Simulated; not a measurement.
# Ti2Ge6Mo: further runs on a relaxed guess, part 2 of 3

This session takes a relaxed cell of Ti2Ge6Mo and sets out to see whether it has a gap, which orbitals make up the states near it and how charge is shared, tighten the relaxation, compute its phonons and repeat the electronic structure at other levels of theory.

DFT PBE, scalar-relativistic, plane waves, PAW. The steps go on from the part before.

### 3 A stricter relaxation, on the response runs' mesh and smearing

input.yaml

```yaml
crystal:
  lattice:
    - [0.0, 4.2423831, 7.1422552]
    - [2.3717241, 0.0, 7.1422552]
    - [2.3717241, 4.2423831, 0.0]
  atoms:
    - { symbol: Ti, position: [0.669691, 0.669691, 0.330309] }
    - { symbol: Ti, position: [0.330309, 0.330309, 0.669691] }
    - { symbol: Ge, position: [0.001888, 0.32648, 0.67352] }
    - { symbol: Ge, position: [0.337875, 0.662125, 0.337875] }
    - { symbol: Ge, position: [0.67352, 0.998112, 0.001888] }
    - { symbol: Ge, position: [0.32648, 0.001888, 0.998112] }
    - { symbol: Ge, position: [0.662125, 0.337875, 0.662125] }
    - { symbol: Ge, position: [0.998112, 0.67352, 0.32648] }
    - { symbol: Mo, position: [0.0, 0.0, 0.0] }
basis:
  ecutwfc: 420
kpoints:
  mp_grid: { grid: [10, 10, 10] }
hamiltonian:
  xc: pbe
scf:
  occupations: { method: fermi_dirac, width: 0.15 }
output:
  forces: true
  stress: true
  eigenvalues: true
relax:
  adjacent_minimum: "off"
  f_tol: 0.001
  max_steps: 60
  cell: { stress_tol: 0.01 }
```

On the command line:

```console
dft run input.yaml --threads 4 --pin off --max-ram 8192MiB --backend cpu --events-out ev --progress --plain --runs-dir out
```

The log of the run:

```text
Warning: RAYON_NUM_THREADS=4 ignored (pool sized by the plan → 4); use --threads N
band count auto-derived: 75 (N_el = 122.0; filled up to band 61; 74 by the electrons, moments and atoms)
Engine: dft, aarch64-unknown-linux-gnu
Pseudopotentials: kind: paw
Pseudopotential: Ti, paw, valence charge 12, recommended cutoff 420 eV (normal), Ti.paw
Pseudopotential: Ge, paw, valence charge 14, recommended cutoff 420 eV (normal), Ge.paw
Pseudopotential: Mo, paw, valence charge 14, recommended cutoff 420 eV (normal), Mo.paw
Functional definition: PBE
  parameter kappa = 0.804
  parameter beta = 0.06672455060314922
  exchange = pbe_x(kappa = kappa, mu = beta*pi^2/3)
  correlation = pbe_c(beta = beta)
Crystal: 9 atoms, lattice volume = 143.727 Å³
Basis set: ecut = 420 eV, 2779 PW (Γ), exchange–correlation on 120×108×72 points (8 copies of the dense FFT grid, shifted against one another)
Bands: 75, of which v1, the nominal top of the filled ones, is band 61 counted from 1 (60 counted from 0)
Symmetry: 8 space group operations
Space group: Fmmm (ITA 69), of the structure as read, at distance tolerance 5.2e-5 Å
k-points: 171 of 1000
Non-local potential: Ti, projectors of the file, l = 0: 3, l = 1: 2, l = 2: 3, l = 3: 1
Non-local potential: Ge, projectors of the file, l = 0: 2, l = 1: 2, l = 2: 3, l = 3: 1
Non-local potential: Mo, projectors of the file, l = 0: 3, l = 1: 2, l = 2: 2, l = 3: 1
PAW form: soft (Blöchl's): semilocal exchange-correlation on the pseudo side does not see the compensation charge
PAW one-centre angular grid: Ti, 590 points (default); XC on 64 Gauss nodes
PAW one-centre angular grid: Ge, 590 points (default); XC on 64 Gauss nodes
PAW one-centre angular grid: Mo, 590 points (default); XC on 64 Gauss nodes
Initial density: superposition of atomic densities (neutral atoms: chi_scale 0, normalization atom), corrected by the library's trained network
Initial wavefunctions: pseudopotential atomic-orbital guess
Functional: x = pbe(κ = 0.804, μ = 0.2195149727645171), c = pbe(β = 0.06672455060314922)
SCF iter   1: F=—  HF=-35727.636405 eV  |F-HF|=—  |Δ(HF+E_count)|=         —  Δρ=5.01e-3  dr2=2.85e-2  ethr=1.77e-3  ⟨swp⟩=5.7  Hψ=42322  notcnv=0
preconditioner: auto → Kerker (q_TF=auto, 2.655 Å⁻¹)  [metal: Δε(μ)=0.002 eV  Ē_g=18.995 eV  σ=0.150 eV  W_gap=0.00  n_scr=42 (ndim 8)  ℏωp=30.7 eV  f_vac=0.000  D(μ)=4.46/eV (n_scr^D=30)]
SCF iter   2: F=—  HF=-35727.636105 eV  |F-HF|=—  |Δ(HF+E_count)|=   3.00e-4  Δρ=2.87e-3  dr2=1.11e-2  ethr=2.34e-5  ⟨swp⟩=2.0  Hψ=16563  notcnv=0
SCF iter   3: F=—  HF=-35727.634792 eV  |F-HF|=—  |Δ(HF+E_count)|=   1.31e-3  Δρ=4.26e-4  dr2=4.00e-4  ethr=9.10e-6  ⟨swp⟩=2.0  Hψ=15518  notcnv=0
SCF iter   4: F=—  HF=-35727.634708 eV  |F-HF|=—  |Δ(HF+E_count)|=   8.39e-5  Δρ=1.82e-4  dr2=4.81e-5  ethr=3.28e-7  ⟨swp⟩=2.0  Hψ=19578  notcnv=0
SCF iter   5: F=—  HF=-35727.634713 eV  |F-HF|=—  |Δ(HF+E_count)|=   4.30e-6  Δρ=6.60e-5  dr2=5.87e-6  ethr=3.94e-8  ⟨swp⟩=2.0  Hψ=19618  notcnv=0
SCF iter   6: F=—  HF=-35727.634712 eV  |F-HF|=—  |Δ(HF+E_count)|=   1.83e-7  Δρ=1.33e-5  dr2=1.94e-7  ethr=4.81e-9  ⟨swp⟩=2.1  Hψ=15477  notcnv=0
SCF iter   7: F=-35727.634712 eV  HF=-35727.634712 eV  |F-HF|=7.81e-9  |Δ(HF+E_count)|=   5.61e-8  Δρ=2.64e-6  dr2=1.43e-8  ethr=8.20e-11  ⟨swp⟩=4.8  Hψ=40230  notcnv=0
SCF 1 converged in 7 iterations: F = -35727.634712 eV  dr2 = 1.43e-8
relax step   1: F+E_penalty+E_count = -35727.63471245 eV  Δ(F+E_penalty+E_count) = +0.000e0 eV  max|allowed force component| = 7.460e-2 eV/Å  Δτ_max = 0.0000 Å  P = +0.237 GPa  Ω = 143.727 Å³  (7 SCF iters, dr2 threshold 1.00e-7 eV, accepted)
Crystal: 9 atoms, lattice volume = 144.144 Å³
Basis set: ecut = 420 eV, 2787 PW (Γ), exchange–correlation on 120×108×72 points (8 copies of the dense FFT grid, shifted against one another)
Initial density: handed on by an earlier stage of this run
Initial wavefunctions: those handed on with the density
iter 1 solved again at ethr=1.45e-5 eV; its pass at ethr=3.10e-3 eV (dr2=1.77e-2 eV) is discarded
SCF iter   1: F=—  HF=-35727.637611 eV  |F-HF|=—  |Δ(HF+E_count)|=         —  Δρ=1.46e-3  dr2=1.74e-2  ethr=1.45e-5  ⟨swp⟩=1.0  Hψ=41887  notcnv=0
preconditioner: auto → Kerker (q_TF=auto, 2.653 Å⁻¹)  [metal: Δε(μ)=0.010 eV  Ē_g=18.987 eV  σ=0.150 eV  W_gap=0.02  n_scr=42 (ndim 8)  ℏωp=30.6 eV  f_vac=0.000  D(μ)=4.60/eV (n_scr^D=30)]
SCF iter   2: F=—  HF=-35727.636531 eV  |F-HF|=—  |Δ(HF+E_count)|=   1.08e-3  Δρ=8.94e-4  dr2=7.68e-3  ethr=1.43e-5  ⟨swp⟩=1.0  Hψ=12825  notcnv=0
SCF iter   3: F=—  HF=-35727.635565 eV  |F-HF|=—  |Δ(HF+E_count)|=   9.66e-4  Δρ=1.82e-4  dr2=1.16e-4  ethr=6.29e-6  ⟨swp⟩=2.0  Hψ=14713  notcnv=0
SCF iter   4: F=—  HF=-35727.635591 eV  |F-HF|=—  |Δ(HF+E_count)|=   2.57e-5  Δρ=7.61e-5  dr2=1.12e-5  ethr=9.53e-8  ⟨swp⟩=2.0  Hψ=21303  notcnv=0
SCF iter   5: F=—  HF=-35727.635583 eV  |F-HF|=—  |Δ(HF+E_count)|=   7.26e-6  Δρ=2.72e-5  dr2=1.57e-6  ethr=9.21e-9  ⟨swp⟩=2.0  Hψ=21269  notcnv=0
SCF iter   6: F=-35727.635583 eV  HF=-35727.635583 eV  |F-HF|=3.61e-8  |Δ(HF+E_count)|=   2.05e-7  Δρ=7.50e-6  dr2=9.49e-8  ethr=3.66e-10  ⟨swp⟩=5.5  Hψ=46272  notcnv=0
SCF 2 converged in 6 iterations: F = -35727.635583 eV  dr2 = 9.49e-8
relax step   2: F+E_penalty+E_count = -35727.63558315 eV  Δ(F+E_penalty+E_count) = -8.707e-4 eV  max|allowed force component| = 2.551e-2 eV/Å  Δτ_max = 0.0129 Å  P = -0.153 GPa  Ω = 144.144 Å³  energy of the carried Pulay correction = -9.504e-5 eV  (6 SCF iters, dr2 threshold 4.46e-7 eV, accepted)
Crystal: 9 atoms, lattice volume = 143.953 Å³
iter 1 solved again at ethr=1.31e-6 eV; its pass at ethr=3.10e-3 eV (dr2=1.59e-3 eV) is discarded
SCF iter   1: F=—  HF=-35727.635953 eV  |F-HF|=—  |Δ(HF+E_count)|=         —  Δρ=4.47e-4  dr2=1.58e-3  ethr=1.31e-6  ⟨swp⟩=1.0  Hψ=40326  notcnv=0
preconditioner: auto → Kerker (q_TF=auto, 2.654 Å⁻¹)  [metal: Δε(μ)=0.003 eV  Ē_g=18.984 eV  σ=0.150 eV  W_gap=0.01  n_scr=42 (ndim 8)  ℏωp=30.6 eV  f_vac=0.000  D(μ)=4.55/eV (n_scr^D=30)]
SCF iter   2: F=—  HF=-35727.635876 eV  |F-HF|=—  |Δ(HF+E_count)|=   7.65e-5  Δρ=2.67e-4  dr2=6.64e-4  ethr=1.29e-6  ⟨swp⟩=1.0  Hψ=12825  notcnv=0
SCF iter   3: F=—  HF=-35727.635806 eV  |F-HF|=—  |Δ(HF+E_count)|=   7.09e-5  Δρ=5.12e-5  dr2=1.11e-5  ethr=5.44e-7  ⟨swp⟩=2.0  Hψ=14195  notcnv=0
SCF iter   4: F=—  HF=-35727.635828 eV  |F-HF|=—  |Δ(HF+E_count)|=   2.29e-5  Δρ=2.17e-5  dr2=9.99e-7  ethr=9.11e-9  ⟨swp⟩=2.0  Hψ=21298  notcnv=0
iter 5 did not close the SCF: its close was put off for the readings that it lacked (scf_convergence_deferred on its scf_iter line)
SCF iter   5: F=-35727.635828 eV  HF=-35727.635828 eV  |F-HF|=7.83e-8  |Δ(HF+E_count)|=   6.71e-7  Δρ=7.87e-6  dr2=1.34e-7  ethr=8.19e-10  ⟨swp⟩=2.0  Hψ=21268  notcnv=0
SCF iter   6: F=-35727.635828 eV  HF=-35727.635828 eV  |F-HF|=3.46e-9  |Δ(HF+E_count)|=   1.72e-8  Δρ=2.26e-6  dr2=8.36e-9  ethr=1.10e-10  ⟨swp⟩=2.6  Hψ=39815  notcnv=0
SCF 3 converged in 6 iterations: F = -35727.635828 eV  dr2 = 8.36e-9
relax step   3: F+E_penalty+E_count = -35727.63582778 eV  Δ(F+E_penalty+E_count) = -2.446e-4 eV  max|allowed force component| = 1.713e-3 eV/Å  Δτ_max = 0.0032 Å  P = +0.009 GPa  Ω = 143.953 Å³  energy of the carried Pulay correction = -5.160e-5 eV  (6 SCF iters, dr2 threshold 1.42e-7 eV, accepted)
Crystal: 9 atoms, lattice volume = 143.965 Å³
iter 1 solved again at ethr=1.50e-9 eV; its pass at ethr=3.10e-3 eV (dr2=1.83e-6 eV) is discarded
SCF iter   1: F=—  HF=-35727.635835 eV  |F-HF|=—  |Δ(HF+E_count)|=         —  Δρ=2.06e-5  dr2=1.85e-6  ethr=1.50e-9  ⟨swp⟩=2.0  Hψ=50989  notcnv=0
preconditioner: auto → Kerker (q_TF=auto, 2.654 Å⁻¹)  [metal: Δε(μ)=0.002 eV  Ē_g=18.986 eV  σ=0.150 eV  W_gap=0.00  n_scr=42 (ndim 8)  ℏωp=30.6 eV  f_vac=0.000  D(μ)=4.56/eV (n_scr^D=30)]
SCF iter   2: F=—  HF=-35727.635827 eV  |F-HF|=—  |Δ(HF+E_count)|=   8.26e-6  Δρ=1.28e-5  dr2=8.91e-7  ethr=1.50e-9  ⟨swp⟩=1.0  Hψ=12825  notcnv=0
SCF iter   3: F=—  HF=-35727.635826 eV  |F-HF|=—  |Δ(HF+E_count)|=   1.99e-7  Δρ=2.64e-6  dr2=3.01e-8  ethr=7.30e-10  ⟨swp⟩=2.0  Hψ=15333  notcnv=0
SCF iter   4: F=—  HF=-35727.635826 eV  |F-HF|=—  |Δ(HF+E_count)|=   4.93e-9  Δρ=1.29e-6  dr2=3.02e-9  ethr=2.46e-11  ⟨swp⟩=2.0  Hψ=19602  notcnv=0
iter 5 did not close the SCF: its close was put off for the readings that it lacked (scf_convergence_deferred on its scf_iter line)
SCF iter   5: F=-35727.635826 eV  HF=-35727.635826 eV  |F-HF|=1.46e-10  |Δ(HF+E_count)|=   1.69e-9  Δρ=4.81e-7  dr2=3.71e-10  ethr=2.48e-12  ⟨swp⟩=2.0  Hψ=21149  notcnv=0
SCF iter   6: F=-35727.635826 eV  HF=-35727.635826 eV  |F-HF|=2.91e-11  |Δ(HF+E_count)|=  2.91e-11  Δρ=1.12e-7  dr2=2.96e-11  ethr=1.00e-12  ⟨swp⟩=2.9  Hψ=37005  notcnv=0
SCF 4 converged in 6 iterations: F = -35727.635826 eV  dr2 = 2.96e-11
relax step   4: F+E_penalty+E_count = -35727.63582649 eV  Δ(F+E_penalty+E_count) = +1.294e-6 eV  max|allowed force component| = 3.517e-4 eV/Å  Δτ_max = 0.0003 Å  P = -0.001 GPa  Ω = 143.965 Å³  energy of the carried Pulay correction = -5.421e-5 eV  (6 SCF iters, dr2 threshold 8.38e-10 eV, accepted)
Initial wavefunctions: pseudopotential atomic-orbital guess (no wavefunctions were taken with the density)
iter 1 solved again at ethr=1.26e-8 eV; its pass at ethr=3.10e-3 eV (dr2=1.53e-5 eV) is discarded
SCF iter   1: F=—  HF=-35727.635601 eV  |F-HF|=—  |Δ(HF+E_count)|=         —  Δρ=2.44e-4  dr2=1.75e-6  ethr=1.26e-8  ⟨swp⟩=4.4  Hψ=77546  notcnv=0
SCF iter   2: F=—  HF=-35727.635818 eV  |F-HF|=—  |Δ(HF+E_count)|=   2.17e-4  Δρ=1.24e-4  dr2=4.53e-7  ethr=1.44e-9  ⟨swp⟩=1.0  Hψ=12830  notcnv=0
SCF iter   3: F=—  HF=-35727.635880 eV  |F-HF|=—  |Δ(HF+E_count)|=   6.28e-5  Δρ=5.22e-7  dr2=2.24e-10  ethr=3.71e-10  ⟨swp⟩=1.0  Hψ=12825  notcnv=0
SCF iter   4: F=—  HF=-35727.635880 eV  |F-HF|=—  |Δ(HF+E_count)|=  5.38e-10  Δρ=1.71e-7  dr2=2.18e-11  ethr=1.00e-12  ⟨swp⟩=2.0  Hψ=21550  notcnv=0
SCF iter   5: F=—  HF=-35727.635880 eV  |F-HF|=—  |Δ(HF+E_count)|=    0.00e0  Δρ=7.68e-8  dr2=6.01e-12  ethr=1.00e-12  ⟨swp⟩=1.0  Hψ=12825  notcnv=0
iter 6 did not close the SCF: its close was put off for the readings that it lacked (scf_convergence_deferred on its scf_iter line)
SCF iter   6: F=-35727.635880 eV  HF=-35727.635880 eV  |F-HF|=0.00e0  |Δ(HF+E_count)|=    0.00e0  Δρ=1.02e-8  dr2=3.76e-13  ethr=1.00e-12  ⟨swp⟩=1.0  Hψ=12825  notcnv=0
iter 7 did not close the SCF: its close was put off for the readings that it lacked (scf_convergence_deferred on its scf_iter line)
SCF iter   7: F=-35727.635880 eV  HF=-35727.635880 eV  |F-HF|=0.00e0  |Δ(HF+E_count)|=    0.00e0  Δρ=4.37e-9  dr2=4.01e-14  ethr=1.00e-12  ⟨swp⟩=1.0  Hψ=12825  notcnv=0
iter 8 did not close the SCF: its close was put off for the readings that it lacked (scf_convergence_deferred on its scf_iter line)
SCF iter   8: F=-35727.635880 eV  HF=-35727.635880 eV  |F-HF|=0.00e0  |Δ(HF+E_count)|=  1.46e-11  Δρ=1.82e-9  dr2=1.04e-14  ethr=1.00e-12  ⟨swp⟩=1.0  Hψ=12825  notcnv=0
iter 9 did not close the SCF: its close was put off for the readings that it lacked (scf_convergence_deferred on its scf_iter line)
SCF iter   9: F=-35727.635880 eV  HF=-35727.635880 eV  |F-HF|=0.00e0  |Δ(HF+E_count)|=  1.46e-11  Δρ=5.13e-10  dr2=9.45e-16  ethr=1.00e-12  ⟨swp⟩=1.0  Hψ=12825  notcnv=0
SCF iter  10: F=-35727.635880 eV  HF=-35727.635880 eV  |F-HF|=7.28e-12  |Δ(HF+E_count)|=    0.00e0  Δρ=1.12e-10  dr2=4.62e-17  ethr=1.00e-12  ⟨swp⟩=1.4  Hψ=26585  notcnv=0
SCF 5 converged in 10 iterations: F = -35727.635880 eV  dr2 = 4.62e-17
relax step   5: F+E_penalty+E_count = -35727.63588038 eV  Δ(F+E_penalty+E_count) = -5.390e-5 eV  max|allowed force component| = 3.536e-4 eV/Å  Δτ_max = 0.0000 Å  P = -0.001 GPa  Ω = 143.965 Å³  stress off target by 2.59e-3 GPa  SCF on the basis re-selected at this cell (its energy is not comparable with the rows above)  (10 SCF iters)
basis re-selected at this cell: Δ(F+E_penalty+E_count) = -5.390e-5 eV, ΔP = -0.000 GPa vs the last step (what re-selecting the basis moved, of the pressure what is left beyond the Pulay correction that the steps carried, after the strain that the cell walked since its last selection, with what the two solves' SCF thresholds leave and, on support functions, any second-order correction that the steps lacked; it is no measure of the basis error at this ecutwfc). This SCF's stress stands 2.59e-3 GPa from its target on what of the cell is left free (relax.cell.stress_tol is 1.00e-2 GPa) and its largest allowed force component is 3.54e-4 eV/Å (relax.f_tol is 1.00e-3 eV/Å): within both
SCF converged after 10 iterations
Free energy (F): -35727.635880 eV
Harris-Foulkes:  -35727.635880 eV  (|F-HF|=7.28e-12)
Internal energy: -35727.286625 eV  (E = F + TS)
E sigma→0 (E₀):  -35727.461253 eV
Entropy (-TS):   -0.349255 eV (-38.806 meV/atom)
Fermi energy:    14.178050 eV
--- Per-component energies (eV) ---
  E_band       = -823.767333
  E_kinetic    = 1659.746944
  E_local      = -14383.692339  (includes V_loc(G=0)·N_el)
  E_nonlocal   = 2667.482814
  E_hartree    = 6228.441448
  E_xc         = -837.151290
  E_vxc        = -867.962225  (∫ρ·V_xc dr)
  E_paw        = -17412.405272  (= ΣΔE_a)
  E_vpaw       = -2356.227682  (= ΣTr[D̂ρ^β])
  E_aug_tail   = 0.002257  (compensation charges beyond the density's cutoff)
  E_ewald      = -13649.711188
  E_smearing   = -0.349255  (= −TS)
  E_closure    = -0.000000  (closes the sum)
  Σ components = -35727.635880   (vs F -35727.635880, Δ=0.00e0)
--- Forces (eV/Å), atoms counted from 1 ---
  atom   1  Ti     0.00000000     0.00000000    -0.00035360
  atom   2  Ti     0.00000000     0.00000000     0.00035360
  atom   3  Ge     0.00000000    -0.00022364     0.00003962
  atom   4  Ge     0.00000000     0.00023209     0.00000000
  atom   5  Ge     0.00000000    -0.00022364    -0.00003962
  atom   6  Ge     0.00000000     0.00022364     0.00003962
  atom   7  Ge     0.00000000    -0.00023209     0.00000000
  atom   8  Ge     0.00000000     0.00022364    -0.00003962
  atom   9  Mo     0.00000000     0.00000000     0.00000000
  max |Σ_I F_I| component: 0.00e0 eV/Å
--- Stress (GPa, compression-positive) ---
       -0.002516       0.000000       0.000000
        0.000000       0.002594       0.000000
        0.000000       0.000000      -0.002048
  P = ⅓ Tr σ = -0.0007 GPa (-0.007 kbar)
--- Band table (eV; the first three rows and the last of 171) ---
  k-point 0: bands = ["-46.3896", "-42.3986", "-42.3901", "-20.5363", "-20.5167", "-20.4572", "-18.7346", "-18.7236", "-18.7032", "-18.6760", "-18.6548", "-18.6254", "-10.0781", "-10.0713", "-10.0456", "-10.0409", "-10.0354", "-10.0202", "-10.0108", "-9.9928", "-9.9906", "-9.9882", "-9.9425", "-9.9206", "-9.9174", "-9.9086", "-9.9076", "-9.8997", "-9.8961", "-9.8958", "-9.8906", "-9.8695", "-9.8660", "-9.8618", "-9.8616", "-9.8574", "-9.8538", "-9.8502", "-9.8459", "-9.8407", "-9.8230", "-9.8180", "1.6383", "4.3113", "4.3412", "8.5936", "8.6168", "9.3907", "9.6657", "9.7374", "9.7529", "10.1049", "10.4015", "12.4814", "12.5849", "12.6382", "12.9251", "13.1596", "13.2041", "13.2768", "13.4254", "13.6981", "15.7202", "16.9668", "17.1640", "17.1915", "17.2047", "17.2102", "17.3656", "17.4218", "17.5635", "17.6270", "17.6635", "17.7911", "18.0016"]
  k-point 1: bands = ["-46.3896", "-42.3984", "-42.3903", "-20.5364", "-20.5171", "-20.4572", "-18.7344", "-18.7239", "-18.7031", "-18.6787", "-18.6522", "-18.6259", "-10.0772", "-10.0708", "-10.0488", "-10.0446", "-10.0357", "-10.0195", "-10.0090", "-9.9913", "-9.9912", "-9.9869", "-9.9418", "-9.9233", "-9.9179", "-9.9119", "-9.9097", "-9.9028", "-9.8995", "-9.8966", "-9.8859", "-9.8708", "-9.8670", "-9.8599", "-9.8572", "-9.8541", "-9.8512", "-9.8494", "-9.8449", "-9.8417", "-9.8234", "-9.8186", "1.7340", "4.1812", "4.6206", "7.8813", "8.1098", "8.9359", "9.6371", "10.1132", "10.2695", "10.4798", "10.8752", "12.5430", "12.5577", "12.6153", "12.9518", "13.0994", "13.1639", "13.2715", "13.3555", "13.6462", "15.4902", "16.5429", "16.5633", "16.7028", "16.9369", "17.1271", "17.2676", "17.5442", "17.5709", "17.9155", "17.9761", "17.9870", "18.1147"]
  k-point 2: bands = ["-46.3895", "-42.3977", "-42.3909", "-20.5366", "-20.5181", "-20.4572", "-18.7338", "-18.7248", "-18.7026", "-18.6843", "-18.6469", "-18.6270", "-10.0752", "-10.0693", "-10.0563", "-10.0529", "-10.0366", "-10.0173", "-10.0069", "-9.9934", "-9.9883", "-9.9811", "-9.9408", "-9.9303", "-9.9197", "-9.9195", "-9.9148", "-9.9082", "-9.9033", "-9.8971", "-9.8815", "-9.8703", "-9.8677", "-9.8563", "-9.8499", "-9.8495", "-9.8458", "-9.8449", "-9.8440", "-9.8413", "-9.8243", "-9.8200", "2.0179", "4.1946", "5.0266", "6.8822", "7.2870", "8.3692", "9.6450", "10.1277", "10.7861", "11.2737", "11.4839", "12.3260", "12.6564", "12.7121", "13.0143", "13.0979", "13.1615", "13.3163", "13.4320", "13.6221", "14.9753", "15.8916", "16.0082", "16.3332", "16.6479", "16.8520", "17.1430", "17.2508", "17.7377", "17.7863", "18.1754", "18.2633", "18.4098"]
  k-point 170: bands = ["-46.3896", "-42.3986", "-42.3901", "-20.5363", "-20.5168", "-20.4571", "-18.7343", "-18.7239", "-18.7014", "-18.6753", "-18.6568", "-18.6261", "-10.0763", "-10.0678", "-10.0458", "-10.0407", "-10.0342", "-10.0205", "-10.0099", "-9.9929", "-9.9907", "-9.9883", "-9.9397", "-9.9273", "-9.9208", "-9.9089", "-9.9065", "-9.9034", "-9.8992", "-9.8926", "-9.8863", "-9.8738", "-9.8632", "-9.8610", "-9.8595", "-9.8576", "-9.8498", "-9.8467", "-9.8457", "-9.8415", "-9.8275", "-9.8232", "2.2314", "2.5335", "5.8064", "8.4014", "9.0512", "9.2901", "9.3505", "9.6270", "9.7172", "10.3620", "11.3700", "11.6607", "12.0530", "12.6223", "12.7857", "13.3407", "13.4637", "13.4948", "13.5273", "13.6894", "14.2574", "15.9730", "16.2266", "16.6403", "16.7437", "17.2834", "17.4319", "17.4945", "17.5028", "17.8672", "17.9716", "18.0207", "18.1013"]
--- Relaxed structure (4 steps of the walk, 4 accepted, 1 SCFs on fresh bases) ---
  F+E_penalty+E_count = -35727.63588038 eV   max|allowed force component| = 3.536e-4 eV/Å   (the final SCF, on the basis selected at the relaxed cell)
  cell:  # Å, volume = 143.9649 Å³
    - [0.0, 4.243076315662292, 7.141790068116444]
    - [2.3754098474232745, 0.0, 7.141790068116444]
    - [2.3754098474232745, 4.243076315662292, 0.0]
  atoms:
    - { symbol: Ti, position: [0.6690315349184655, 0.6690315349184655, 0.33096846508153455] }
    - { symbol: Ti, position: [0.33096846508153466, 0.33096846508153466, 0.6690315349184653] }
    - { symbol: Ge, position: [0.0016499782851563949, 0.3268016615098544, 0.6731983384901455] }
    - { symbol: Ge, position: [0.33771018422596105, 0.6622898157740389, 0.3377101842259611] }
    - { symbol: Ge, position: [0.6731983384901454, 0.9983500217148435, 0.0016499782851564504] }
    - { symbol: Ge, position: [0.32680166150985457, 0.0016499782851562284, 0.9983500217148437] }
    - { symbol: Ge, position: [0.6622898157740389, 0.3377101842259611, 0.6622898157740389] }
    - { symbol: Ge, position: [0.9983500217148437, 0.6731983384901453, 0.32680166150985457] }
    - { symbol: Mo, position: [4.9295146299092066e-21, 5.994366376094726e-21, -5.994366376094726e-21] }
```

It took 2.5 min on 4 threads of Arm Neoverse V2, shared host; peak memory 1.6 GiB.

Step by step:

| step | E - E(step 1) (eV/cell) | largest force component (eV/Å) | pressure (GPa) | volume (Å³) |
| --- | --- | --- | --- | --- |
| 1 | 0.0000 | 0.0746 | 0.24 | 143.73 |
| 2 | -0.0009 | 0.0255 | -0.15 | 144.14 |
| 3 | -0.0011 | 0.0017 | 0.01 | 143.95 |
| 4 | -0.0011 | 0.0004 | 0.00 | 143.96 |
| 5 | -0.0012 | 0.0004 | 0.00 | 143.96 |

Step 1 is the start. Step 5 repeats the geometry before it on a plane-wave basis chosen anew for that cell, so its energy need not be comparable with the rows above.

Lengths and angles in the start's conventional setting:

|  | before | after | change |
| --- | --- | --- | --- |
| a (Å) | 4.743 | 4.751 | +0.2 % |
| b (Å) | 8.485 | 8.486 | 0.0 % |
| c (Å) | 14.285 | 14.284 | 0.0 % |
| volume (Å³/atom) | 15.97 | 16.00 | +0.2 % |
| shortest distance (Å) | 2.720 | 2.721 | +0.1 % |
| space group (0.01 Å) | Fmmm | Fmmm | same |

The run keeps the 8 symmetry operations of the start, so it could not have lowered the symmetry.

(Part 2 of 3 ends here.)
